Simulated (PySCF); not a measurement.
# C₆H₉NS: runs on many settings, part 3 of 3

PySCF 2.14.0. Atoms count from 0. Earlier steps stand in the parts before.

### 5 Shielding tensors: OLYP/cc-pVDZ

Job settings and geometry (Å):

```
{"job": {"kind": "nmr", "xc": "OLYP", "basis": "cc-pVDZ", "pop": false, "scf": {"conv": 1e-15, "max_cycle": 62}}, "charge": 0, "multiplicity": 1}
C     -1.931098     0.830097     0.423245
C     -1.643859    -0.158518    -0.228255
C     -0.410245    -1.193928     0.233032
C      0.850070    -0.404556     0.234225
C      1.703435    -0.138712    -0.803187
C      2.757884     0.686870    -0.372886
N      2.735948     1.039491     0.884934
S      1.441468     0.400955     1.642652
H     -1.096087     1.525893     0.458817
H     -2.190334     0.553755     1.443026
H     -2.781536     1.341394    -0.021023
H     -2.440436    -1.064126    -0.456150
H     -1.298974    -0.109035    -1.405887
H     -0.256255    -2.111782    -0.340808
H     -0.671673    -1.467763     1.256886
H      1.588473    -0.512594    -1.803958
H      3.564411     1.041743    -0.991698
```

Method: GIAO OLYP/cc-pVDZ NMR shielding, non-relativistic, gas phase.

The log of the run:

```text
final grid: 138336 points
cycle   1  E = -686.6781642415  dE =  1.317e+00  |g| = 6.475e-01  |ddm| = 8.314e+00
cycle   2  E = -686.4397242661  dE =  2.384e-01  |g| = 1.123e+00  |ddm| = 3.254e+00
cycle   3  E = -686.7876393643  dE = -3.479e-01  |g| = 1.746e-01  |ddm| = 2.048e+00
cycle   4  E = -686.7945272141  dE = -6.888e-03  |g| = 8.705e-02  |ddm| = 4.008e-01
cycle   5  E = -686.7962727761  dE = -1.746e-03  |g| = 3.649e-02  |ddm| = 1.634e-01
cycle   6  E = -686.7965821394  dE = -3.094e-04  |g| = 1.475e-02  |ddm| = 6.981e-02
cycle   7  E = -686.7966318494  dE = -4.971e-05  |g| = 5.476e-03  |ddm| = 2.696e-02
cycle   8  E = -686.7966395774  dE = -7.728e-06  |g| = 9.529e-04  |ddm| = 8.801e-03
cycle   9  E = -686.7966397871  dE = -2.097e-07  |g| = 3.519e-04  |ddm| = 1.917e-03
cycle  10  E = -686.7966398168  dE = -2.968e-08  |g| = 8.497e-05  |ddm| = 5.996e-04
cycle  11  E = -686.7966398179  dE = -1.158e-09  |g| = 5.912e-05  |ddm| = 2.298e-04
cycle  12  E = -686.7966398189  dE = -9.443e-10  |g| = 5.631e-06  |ddm| = 1.053e-04
cycle  13  E = -686.7966398189  dE = -5.684e-12  |g| = 3.436e-06  |ddm| = 1.395e-05
cycle  14  E = -686.7966398189  dE =  6.821e-13  |g| = 1.292e-06  |ddm| = 6.248e-06
cycle  15  E = -686.7966398189  dE = -6.594e-12  |g| = 5.952e-07  |ddm| = 2.511e-06
cycle  16  E = -686.7966398189  dE =  7.049e-12  |g| = 5.429e-07  |ddm| = 1.429e-06
cycle  17  E = -686.7966398189  dE = -2.728e-12  |g| = 9.714e-08  |ddm| = 8.825e-07
cycle  18  E = -686.7966398189  dE =  4.547e-13  |g| = 3.206e-08  |ddm| = 1.857e-07
cycle  19  E = -686.7966398189  dE = -2.728e-12  |g| = 1.483e-08  |ddm| = 3.439e-08
cycle  20  E = -686.7966398189  dE =  5.457e-12  |g| = 1.726e-08  |ddm| = 3.089e-08
cycle  21  E = -686.7966398189  dE = -3.638e-12  |g| = 1.154e-08  |ddm| = 2.635e-08
cycle  22  E = -686.7966398189  dE = -1.819e-12  |g| = 8.682e-09  |ddm| = 2.416e-08
cycle  23  E = -686.7966398189  dE =  2.274e-12  |g| = 9.232e-09  |ddm| = 1.494e-08
cycle  24  E = -686.7966398189  dE =  3.183e-12  |g| = 9.282e-09  |ddm| = 1.603e-08
cycle  25  E = -686.7966398189  dE = -4.547e-12  |g| = 5.579e-09  |ddm| = 8.630e-09
cycle  26  E = -686.7966398189  dE = -3.865e-12  |g| = 1.195e-08  |ddm| = 2.019e-08
cycle  27  E = -686.7966398189  dE =  9.777e-12  |g| = 4.645e-09  |ddm| = 1.599e-08
cycle  28  E = -686.7966398189  dE = -1.592e-12  |g| = 4.418e-09  |ddm| = 6.141e-09
cycle  29  E = -686.7966398189  dE = -4.547e-12  |g| = 5.456e-09  |ddm| = 6.555e-09
cycle  30  E = -686.7966398189  dE =  2.046e-12  |g| = 5.233e-09  |ddm| = 3.797e-09
cycle  31  E = -686.7966398189  dE = -1.364e-12  |g| = 3.227e-09  |ddm| = 4.489e-09
cycle  32  E = -686.7966398189  dE =  1.819e-12  |g| = 2.055e-09  |ddm| = 4.421e-09
cycle  33  E = -686.7966398189  dE =  4.547e-13  |g| = 2.472e-09  |ddm| = 4.796e-09
cycle  34  E = -686.7966398189  dE =  6.821e-13  |g| = 2.706e-09  |ddm| = 2.209e-09
cycle  35  E = -686.7966398189  dE = -1.819e-12  |g| = 3.951e-09  |ddm| = 5.426e-09
cycle  36  E = -686.7966398189  dE = -5.684e-12  |g| = 2.821e-09  |ddm| = 2.476e-09
cycle  37  E = -686.7966398189  dE =  4.093e-12  |g| = 1.607e-09  |ddm| = 2.623e-09
cycle  38  E = -686.7966398189  dE =  2.501e-12  |g| = 1.294e-09  |ddm| = 2.393e-09
cycle  39  E = -686.7966398189  dE = -2.046e-12  |g| = 1.968e-09  |ddm| = 1.833e-09
cycle  40  E = -686.7966398189  dE =  1.819e-12  |g| = 1.998e-09  |ddm| = 1.036e-09
cycle  41  E = -686.7966398189  dE = -4.547e-13  |g| = 1.638e-09  |ddm| = 1.082e-09
cycle  42  E = -686.7966398189  dE =  1.364e-12  |g| = 8.919e-10  |ddm| = 1.651e-09
cycle  43  E = -686.7966398189  dE = -1.819e-12  |g| = 9.612e-10  |ddm| = 1.158e-09
cycle  44  E = -686.7966398189  dE =  1.592e-12  |g| = 1.261e-09  |ddm| = 1.751e-09
cycle  45  E = -686.7966398189  dE = -2.956e-12  |g| = 1.495e-09  |ddm| = 9.980e-10
cycle  46  E = -686.7966398189  dE =  1.819e-12  |g| = 1.289e-09  |ddm| = 7.448e-10
cycle  47  E = -686.7966398189  dE =  0.000e+00  |g| = 8.147e-10  |ddm| = 9.202e-10
converged SCF energy = -686.7966398189

GIAO shielding tensors (ppm)
atom      isotropic    diamagn.    paramagn.     s11        s22        s33       span
  0 C      186.236     248.083     -61.846    178.901    187.039    192.770     13.869
  1 C      148.095     244.923     -96.827    134.142    149.113    161.032     26.890
  2 C      147.149     250.968    -103.819    126.938    141.211    173.297     46.360
  3 C       30.176     256.633    -226.458    -39.200     -4.167    133.894    173.095
  4 C       81.540     252.082    -170.543     13.995     76.760    153.864    139.868
  5 C       50.161     254.381    -204.220    -20.335     44.405    126.412    146.747
  6 N      -30.027     332.870    -362.897   -242.032    -62.010    213.963    455.995
  7 S      191.471    1062.333    -870.862     25.206    258.034    291.173    265.968
  8 H       29.947      32.863      -2.916     24.875     31.285     33.681      8.806
  9 H       30.026      29.570       0.455     26.460     27.247     36.370      9.910
 10 H       29.299      26.731       2.568     24.196     27.135     36.568     12.372
 11 H       26.498      26.676      -0.179     22.065     25.191     32.237     10.172
 12 H       26.898      30.246      -3.347     22.230     26.489     31.976      9.747
 13 H       28.126      32.085      -3.959     24.067     27.606     32.705      8.638
 14 H       28.995      32.637      -3.641     24.769     29.532     32.685      7.916
 15 H       24.990      34.566      -9.576     22.948     23.515     28.507      5.559
 16 H       23.577      28.896      -5.319     20.673     24.978     25.081      4.408
```

It took 77 s on 1 thread of Arm Neoverse V2, shared host; peak memory 0.76 GiB.

A normal end doesn't make this result sound: one atom of the first bond was moved so that the bond is 0.8 times as long.

### 6 Nuclear shieldings: PBE0/6-31G

Settings changed since step 5:

```diff
@@ -1,4 +1,4 @@
-{"job": {"kind": "nmr", "xc": "OLYP", "basis": "cc-pVDZ", "pop": false, "scf": {"conv": 1e-15, "max_cycle": 62}}, "charge": 0, "multiplicity": 1}
+{"job": {"kind": "nmr", "xc": "PBE0", "basis": "6-31G", "pop": true}, "charge": 0, "multiplicity": 1}
 C     -1.931098     0.830097     0.423245
-C     -1.643859    -0.158518    -0.228255
+C     -1.572049    -0.405672    -0.391130
 C     -0.410245    -1.193928     0.233032
```

Level: GIAO PBE0/6-31G NMR shielding, non-relativistic, gas phase.

The log of the run:

```text
coarse grid: 14784 points
cycle   1  E = -686.3854596256  dE =  1.412e+00  |g| = 3.978e-01  |ddm| = 4.206e+00
cycle   2  E = -686.3669415456  dE =  1.852e-02  |g| = 4.942e-01  |ddm| = 1.209e+00
cycle   3  E = -686.4276537718  dE = -6.071e-02  |g| = 1.210e-01  |ddm| = 6.628e-01
cycle   4  E = -686.4309094378  dE = -3.256e-03  |g| = 4.478e-02  |ddm| = 1.909e-01
cycle   5  E = -686.4314015876  dE = -4.921e-04  |g| = 1.336e-02  |ddm| = 8.975e-02
cycle   6  E = -686.4314572981  dE = -5.571e-05  |g| = 3.034e-03  |ddm| = 2.458e-02
cycle   7  E = -686.4314593970  dE = -2.099e-06  |g| = 1.224e-03  |ddm| = 4.426e-03
final grid: 138336 points
cycle   8  E = -686.3514619045  dE = -1.540e-05  |g| = 1.020e-02  |ddm| = 3.044e-02
cycle   9  E = -686.3514387998  dE =  2.310e-05  |g| = 1.356e-02  |ddm| = 2.982e-02
cycle  10  E = -686.3514908774  dE = -5.208e-05  |g| = 9.183e-04  |ddm| = 1.913e-02
cycle  11  E = -686.3514911244  dE = -2.471e-07  |g| = 2.368e-04  |ddm| = 1.591e-03
cycle  12  E = -686.3514911340  dE = -9.589e-09  |g| = 1.430e-04  |ddm| = 4.206e-04
cycle  13  E = -686.3514911386  dE = -4.543e-09  |g| = 3.456e-05  |ddm| = 2.071e-04
cycle  14  E = -686.3514911389  dE = -2.983e-10  |g| = 1.236e-05  |ddm| = 5.610e-05
converged SCF energy = -686.3514911389

GIAO shielding tensors (ppm)
atom      isotropic    diamagn.    paramagn.     s11        s22        s33       span
  0 C      186.982     246.569     -59.587    174.686    188.117    198.142     23.456
  1 C      173.597     241.642     -68.046    161.585    172.022    187.183     25.598
  2 C      169.730     242.452     -72.721    152.809    172.048    184.335     31.526
  3 C       28.021     262.892    -234.872    -47.611    -10.127    141.801    189.412
  4 C       86.724     256.184    -169.460     17.293     81.371    161.509    144.216
  5 C       51.583     261.411    -209.828    -21.403     44.831    131.321    152.724
  6 N      -68.934     340.465    -409.399   -337.137    -84.897    215.232    552.370
  7 S      199.323    1057.642    -858.319     31.968    269.180    296.820    264.852
  8 H       31.894      29.446       2.448     26.218     33.733     35.732      9.514
  9 H       32.178      30.214       1.964     28.406     30.097     38.030      9.624
 10 H       31.907      29.943       1.965     26.954     28.932     39.835     12.882
 11 H       31.034      30.770       0.264     26.123     28.847     38.131     12.008
 12 H       31.242      30.335       0.908     26.463     30.215     37.049     10.586
 13 H       29.457      30.467      -1.010     24.514     28.067     35.789     11.275
 14 H       30.248      30.540      -0.292     25.809     30.054     34.881      9.072
 15 H       25.764      31.207      -5.443     23.125     24.867     29.300      6.175
 16 H       24.363      28.596      -4.234     21.481     25.169     26.438      4.957
```

Wall time 9.7 s (1 thread of Arm Neoverse V2, shared host); peak memory 0.63 GiB.

The references, computed at this level on geometries of the same kind, shield at (ppm): 1H TMS 33.07, 13C TMS 201.7, 15N NH3 263.3. Their shielding less the atom's gives the shift. The references are single molecules in the gas phase, so shifts against H2O, NH3, PH3, H3PO4 or CFCl3 are not on the usual liquid scales and can be off by tens of ppm. Atoms listed in one row are averaged.

```csv
atoms,environment,σ (ppm),δ (ppm)
C3,substituted aromatic carbon next to the ring sulfur,28.0,173.7
C5,aromatic CH next to a ring nitrogen,51.6,150.1
C4,aromatic CH,86.7,115.0
C2,sp3 CH2 on an aromatic ring,169.7,32.0
C1,sp3 CH2,173.6,28.1
C0,methyl carbon,187.0,14.7
H16,hydrogen on an aromatic CH next to a ring nitrogen,24.36,8.71
H15,hydrogen on an aromatic CH,25.76,7.31
"H13, H14",hydrogen on an sp3 CH2 on an aromatic ring,29.85,3.22
"H11, H12",hydrogen on an sp3 CH2,31.14,1.93
"H8, H9, H10",hydrogen on a methyl carbon,31.99,1.08
N6,pyridine-type nitrogen of an azole,-68.9,332.2
S7,aromatic ring sulfur,199,–
```

The run also stored atomic charges by several schemes (e):

```csv
atoms,Mulliken,IAO,Hirshfeld,ESP fit
C0,-0.50,-0.44,-0.11,-0.52
C1,-0.31,-0.25,-0.05,0.37
C2,-0.35,-0.27,-0.05,-0.47
C3,-0.46,-0.13,-0.02,0.24
C4,-0.02,-0.23,-0.09,-0.36
C5,-0.06,-0.06,0.00,0.25
N6,-0.58,-0.41,-0.22,-0.48
S7,0.65,0.42,0.16,0.11
```

Mayer bond orders: C0–C1 0.97, C1–C2 0.95, C2–C3 0.96, C3–C4 1.47, C4–C5 1.24, C5–N6 1.49, N6–S7 1.01, S7–C3 1.11.

Ring of atoms C3, C4, C5, N6, S7: NICS(0) -10.7, NICS(1) -10.5, NICS(1)zz -25.7 ppm (means of both faces).

### 7 Side by side: spin-spin couplings

Couplings (Hz), each a mean over the pairs like the one named, with basis size and wall time:

```csv
run,C5–H16,C4–H15,C2–H13,C1–H11,C0–H8,C3–C4,C4–C5,functions,time
PBE0/6-31++G**,188.3,172.8,149.7,146.5,140.1,87.6,73.9,202,34 s
PBE0/6-31G*,178.1,163.4,149.8,145.5,139.0,88.9,74.0,134,22 s
```

### 8 What came out

This closing draws on all 3 parts.

```
                                                           quantity                                            value
                     largest coupling of the table (PBE0/6-31++G**)                         1J(C,H) C5–H16, 188.3 Hz
                                   lowest singlet (B3LYP/def2-SVPD)                      5.45 eV (228 nm), f = 0.002
                                                     lowest triplet                                          3.99 eV
                                13C shifts against TMS (PBE0/6-31G)        173.7, 150.1, 115.0, 32.0, 28.1, 14.7 ppm
1H shifts against TMS (PBE0/6-31G, means over atoms taken as alike)                 8.71, 7.31, 3.22, 1.93, 1.08 ppm
                                15N shifts against NH3 (PBE0/6-31G)                                        332.2 ppm
                                       shieldings of S (PBE0/6-31G)                                     S7 199.3 ppm
                           range of J(C5,H16), mean over like pairs                                178.1 to 188.3 Hz
                                      property runs in this session  5, of which 0 failed and 1 gave unsound results
```

What this shows: Of the pairs tabulated at PBE0/6-31++G**, C5–H16 couples most strongly (188.3 Hz; Fermi contact 187.4 Hz). Couplings across rotatable bonds belong to this one conformer; where others are populated, the observed values are averages, and the simulated multiplets take (2 J gauche + J anti)/3 across rotating chain bonds. The first singlet state (HOMO−2→LUMO 0.97) lies at 5.45 eV and is weak. The lowest triplet lies 1.46 eV below the lowest singlet (triplets in Tamm-Dancoff, singlets in full TDDFT). At PBE0/6-31G: The largest span, 552 ppm, is at N6, where the paramagnetic term is -409 ppm. NICS(1)zz of -26 ppm above the planar ring from C3 marks a diatropic (aromatic) ring current. The coupling C5–H16, as a mean over pairs of its kind, runs from 178.1 Hz (PBE0/6-31G*) to 188.3 Hz (PBE0/6-31++G**). Couplings from bases without tight functions are rough.
